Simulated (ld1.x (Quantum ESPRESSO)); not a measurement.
**A TM potential for neodymium, from input to tests**

Task: generate the file, and judge it by its errors in other configurations, its logarithmic derivatives, its ghosts and its cutoff.

The numbers are computed with ld1.x (Quantum ESPRESSO) 7.5 (PBEsol, scalar-relativistic, spin-unpolarised reference atom).

**1. Settings**

Typed settings, in words:

| Item | Value |
| --- | --- |
| element | neodymium (Nd, Z = 60) |
| type | norm-conserving Troullier–Martins (Kleinman–Bylander form) |
| frozen core | [Xe] |
| valence charge | 6 |
| reference configuration | 4f4 5d0 6s2 6p0 |
| partial waves | 6s (bound): rc 2.80 bohr; 6p (bound, empty): rc 4.20 bohr; 4f (bound): rc 1.40 bohr; 5d (bound, empty): rc 4.10 bohr |
| local potential | the d channel |
| core correction | Bessel-smoothed model core, default radius (core density twice the valence density) |

An earlier all-electron run gives the scale for the radii.

All-electron outer shells of the reference configuration (PBEsol, scalar-relativistic, ld1.x):

```csv
shell,level (eV),outermost node (bohr),outermost maximum (bohr)
5s,-40.49,0.72,1.32
5p,-22.10,0.77,1.50
6s,-3.52,1.77,3.78
5d,-1.93,0.88,2.24
4f,-1.79,–,0.67
6p,-1.22,2.14,5.04
```

**2. Generation**

Nd.in reads:

```
 &input
   title='Nd', zed=60., rel=1, dft='PBESOL', iswitch=3,
   config='[Xe] 4f4 5d0 6s2 6p0',
   nld=4, rlderiv=4.55, eminld=-2.0, emaxld=5.0, deld=0.02
 /
 &inputp
   pseudotype=2, tm=.true., lloc=2,
   nlcc=.true., new_core_ps=.true.,
   file_pseudopw='Nd.UPF', file_wfcaegen='ae.wfc', file_wfcncgen='nc.wfc', file_beta='beta', file_chi='chi'
 /
4
6S  1  0   2.00   0.00  2.80  2.80  0.0
6P  2  1   0.00   0.00  4.20  4.20  0.0
4F  4  3   4.00   0.00  1.40  1.40  0.0
5D  3  2   0.00   0.00  4.10  4.10  0.0
 &test
   configts(1)='4f4 5d0 6s2 6p0'
 /
```

The run is started by

```console
ld1.x < Nd.in > Nd.out
```

What the program wrote to Nd.out (without the banner and most projector matrices):

```text
     Program LD1 v.7.5
     --------------------------- All-electron run ----------------------------

     Nd
     scalar relativistic calculation

     atomic number is 60.00
     dft =PBESOL   lsd =0 sic =0 latt =0  beta=0.20 tr2=1.0E-14
     Exchange-correlation= PBESOL
                           (   1   4  10   8   0   0   0)
     mesh =1257 r(mesh) = 100.04854 a.u. xmin = -7.00 dx = 0.01250
     1 Ry =  13.60569312 eV, c = 137.03599908

     n l     nl                  e(Ry)          e(Ha)          e(eV)
     1 0     1S 1( 2.00)     -3188.7072     -1594.3536    -43384.5722
     2 0     2S 1( 2.00)      -515.7742      -257.8871     -7017.4660
     2 1     2P 1( 6.00)      -461.1226      -230.5613     -6273.8919
     3 0     3S 1( 2.00)      -111.8826       -55.9413     -1522.2398
     3 1     3P 1( 6.00)       -94.6497       -47.3249     -1287.7753
     4 0     4S 1( 2.00)       -22.2330       -11.1165      -302.4951
     4 1     4P 1( 6.00)       -16.5884        -8.2942      -225.6970
     3 2     3D 1(10.00)       -70.7331       -35.3665      -962.3723
     5 0     5S 1( 2.00)        -2.9759        -1.4879       -40.4886
     5 1     5P 1( 6.00)        -1.6241        -0.8120       -22.0968
     4 2     4D 1(10.00)        -8.5677        -4.2839      -116.5699
     4 3     4F 1( 4.00)        -0.1313        -0.0656        -1.7861
     5 2     5D 1( 0.00)        -0.1420        -0.0710        -1.9323
     6 0     6S 1( 2.00)        -0.2587        -0.1294        -3.5199
     6 1     6P 1( 0.00)        -0.0894        -0.0447        -1.2164

     final scf error:  3.2E-15 reached in  36 iterations

     Etot =  -19240.940559 Ry,   -9620.470279 Ha, -261786.332642 eV

     Ekin =   20478.088170 Ry,   10239.044085 Ha,  278618.583385 eV
     Encl =  -46739.732099 Ry,  -23369.866050 Ha, -635926.451591 eV
     Eh   =    7457.887159 Ry,    3728.943579 Ha,  101469.724029 eV
     Exc  =    -437.183789 Ry,    -218.591894 Ha,   -5948.188465 eV

     normalization and overlap integrals

     s(1S/1S) =  1.000000  <r> =   0.0236  <r2> =    0.0008  r(max) =   0.0151
     s(2S/2S) =  1.000000  <r> =   0.1010  <r2> =    0.0120  r(max) =   0.0857
     s(2P/2P) =  1.000000  <r> =   0.0888  <r2> =    0.0096  r(max) =   0.0693
     s(3S/3S) =  1.000000  <r> =   0.2664  <r2> =    0.0811  r(max) =   0.2449
     s(3P/3P) =  1.000000  <r> =   0.2646  <r2> =    0.0811  r(max) =   0.2389
     s(4S/4S) =  1.000000  <r> =   0.6074  <r2> =    0.4164  r(max) =   0.5659
     s(4P/4P) =  1.000000  <r> =   0.6433  <r2> =    0.4707  r(max) =   0.5875
     s(3D/3D) =  1.000000  <r> =   0.2418  <r2> =    0.0688  r(max) =   0.1956
     s(5S/5S) =  1.000000  <r> =   1.4723  <r2> =    2.4392  r(max) =   1.3240
     s(5P/5P) =  1.000000  <r> =   1.7290  <r2> =    3.4006  r(max) =   1.5003
     s(4D/4D) =  1.000000  <r> =   0.7073  <r2> =    0.5807  r(max) =   0.6176
     s(4F/4F) =  1.000001  <r> =   1.1288  <r2> =    1.8389  r(max) =   0.6657
     s(5D/5D) =  1.000000  <r> =   3.3084  <r2> =   13.6163  r(max) =   2.2382
     s(6S/6S) =  1.000000  <r> =   4.4142  <r2> =   22.0900  r(max) =   3.7835
     s(6P/6P) =  1.000000  <r> =   6.0693  <r2> =   42.3072  r(max) =   5.0438

     ------------------------ End of All-electron run ------------------------

     --------------------- Generating NC pseudopotential ---------------------

      Generating local pot.: lloc=2, matching radius rcloc =   4.1000

      Computing core charge for nlcc:

       r > 2.70 : true rho core
      Core charge pseudized with two Bessel functions
      Integrated core pseudo-charge :   8.38

      Wfc   6S  rcut= 2.803  Using Troullier-Martins method

      Wfc   6P  rcut= 4.181  Using Troullier-Martins method

      Wfc   4F  rcut= 1.392  Using Troullier-Martins method

     ------------------- End of pseudopotential generation -------------------

     [... the all-electron block is printed once more ...]


     Computing logarithmic derivative in   4.53545
     Computing logarithmic derivative in   4.53545
     Computing the partial wave expansion
     R is outside the sphere for l=    0 j= 0.00
     R is outside the sphere for l=    1 j= 0.00
       no projector for channel:   2
     R is outside the sphere for l=    3 j= 0.00

     ---------------------- Testing the pseudopotential ----------------------

     Nd
     scalar relativistic calculation

     atomic number is 60.00   valence charge is  6.00
     dft =PBESOL   lsd =0 sic =0 latt =0  beta=0.20 tr2=1.0E-14
     mesh =1257 r(mesh) = 100.04854 xmin = -7.00 dx = 0.01250

     n l     nl             e AE (Ry)        e PS (Ry)    De AE-PS (Ry)
     4 3     4F   1( 4.00)       -0.13127       -0.13126       -0.00001
     3 2     5D   1( 0.00)       -0.14202       -0.14202        0.00000
     1 0     6S   1( 2.00)       -0.25871       -0.25871       -0.00000
     2 1     6P   1( 0.00)       -0.08940       -0.08940       -0.00000

     eps = 8.1E-15  iter =  8

     Etot =  -19240.940559 Ry,   -9620.470279 Ha, -261786.332642 eV
     Etotps =   -26.071547 Ry,     -13.035774 Ha,    -354.721472 eV

     Ekin =      83.937207 Ry,      41.968604 Ha,    1142.023881 eV
     Encl =     -45.958718 Ry,     -22.979359 Ha,    -625.300215 eV
     Ehrt =      18.142647 Ry,       9.071324 Ha,     246.843294 eV
     Ecxc =     -14.662228 Ry,      -7.331114 Ha,    -199.489780 eV
     (Ecc =      -7.641304 Ry,      -3.820652 Ha,    -103.965241 eV)
     Epseu=     -67.530455 Ry,     -33.765228 Ha,    -918.798653 eV

     ---------------------- End of pseudopotential test ----------------------
```

It took 2 s on 1 thread of Neoverse-V1, shared host. This counts the later configuration tests of the new file too.

Partial waves on a coarse radial grid (AE all-electron, PS pseudo):

```csv
r (bohr),6s AE,6s PS,5d AE,5d PS
0.210,-0.1020,0.0421,0.1126,0.0024
0.420,0.1369,0.0796,-0.1881,0.0187
0.630,0.0684,0.1086,-0.2083,0.0588
0.840,-0.1276,0.1275,-0.0392,0.1257
1.050,-0.2367,0.1375,0.1564,0.2146
1.260,-0.2361,0.1428,0.3175,0.3144
1.470,-0.1620,0.1491,0.4325,0.4110
1.680,-0.0522,0.1623,0.5063,0.4915
1.890,0.0664,0.1878,0.5479,0.5479
2.100,0.1783,0.2301,0.5661,0.5785
2.310,0.2757,0.2894,0.5681,0.5861
2.520,0.3560,0.3573,0.5594,0.5770
2.730,0.4192,0.4192,0.5441,0.5576
2.940,0.4669,0.4669,0.5249,0.5334
3.150,0.5008,0.5008,0.5036,0.5079
3.360,0.5232,0.5232,0.4815,0.4831
3.570,0.5355,0.5355,0.4590,0.4593
3.780,0.5394,0.5394,0.4364,0.4364
3.990,0.5362,0.5362,0.4139,0.4139
4.200,0.5272,0.5272,0.3916,0.3916
4.410,0.5135,0.5135,0.3698,0.3698
4.620,0.4962,0.4962,0.3484,0.3484
4.830,0.4759,0.4759,0.3276,0.3276
5.040,0.4536,0.4536,0.3073,0.3073
5.250,0.4298,0.4298,0.2877,0.2877
5.460,0.4052,0.4052,0.2689,0.2689
```

[end of part 1 of 2]
